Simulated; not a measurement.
# CH5AlBClO, SMILES CB(Cl)[O][AlH2]: vertical energies of changing the electron count

Program: an electronic-structure code, Python API.

The cells in order, each with its output:

In [1]:
```python
import dft as az
```

In [2]:
```python
def total_energy(molecule, charge=0, unpaired=0):
    calc = (
        molecule.calculation()
        .basis(gaussian="def2-TZVP")
        .functional("HF")
    )
    if charge:
        calc = calc.charge(charge)
    if unpaired:
        calc = calc.spin("collinear", total=unpaired)
    report = calc.run(threads=1, backend="cpu").report
    if report["published_state_doubts"]:
        print("  doubts:", report["published_state_doubts"])
    return report["free_energy_ev"]
```

In [3]:
```python
mol = (
    az.Crystal.molecule()
    .atom("C", (-0.8276, -1.2612, 0.58))
    .atom("B", (0.429, -0.7184, -0.1836))
    .atom("Cl", (2.0462, -1.3848, 0.3027))
    .atom("O", (0.3974, 0.1613, -1.361))
    .atom("Al", (0.4641, 1.8685, -0.7481))
    .atom("H", (-0.9447, -2.3053, 0.4948))
    .atom("H", (-0.7983, -0.9161, 1.6396))
    .atom("H", (-1.7369, -0.7447, 0.0968))
    .atom("H", (-0.8451, 2.6823, -0.2335))
    .atom("H", (1.899, 2.5673, -0.5846))
)
```

In [4]:
```python
parent = total_energy(mol, 0, 0)
cation = total_energy(mol, 1, 1)
print(f"E(N)   = {parent:.5f} eV")
print(f"E(N-1) = {cation:.5f} eV  (1 unpaired)")
print(f"vertical ionisation energy {cation - parent:.3f} eV")
```
```text
E(N)   = -22910.21734 eV
E(N-1) = -22900.66626 eV  (1 unpaired)
vertical ionisation energy 9.551 eV
```

At this unrelaxed geometry removing an electron costs 9.55 eV.

What to keep in mind:
- Total energies depend on the basis set; only differences at equal settings carry meaning.
- The geometry is a force-field or estimated start, not a minimum of this method, and the basis set is short of its limit. All parts are taken at fixed geometry, without zero-point energy. At an unrelaxed start these energies can be a whole eV from those at the minimum, and a small affinity can change sign.
- Hartree-Fock leaves correlation out, so bond, atomisation and ionisation energies come out well too low.
- Finished in 80 s on 1 thread of Arm Neoverse V1 (shared host), peak memory 0.87 GiB.
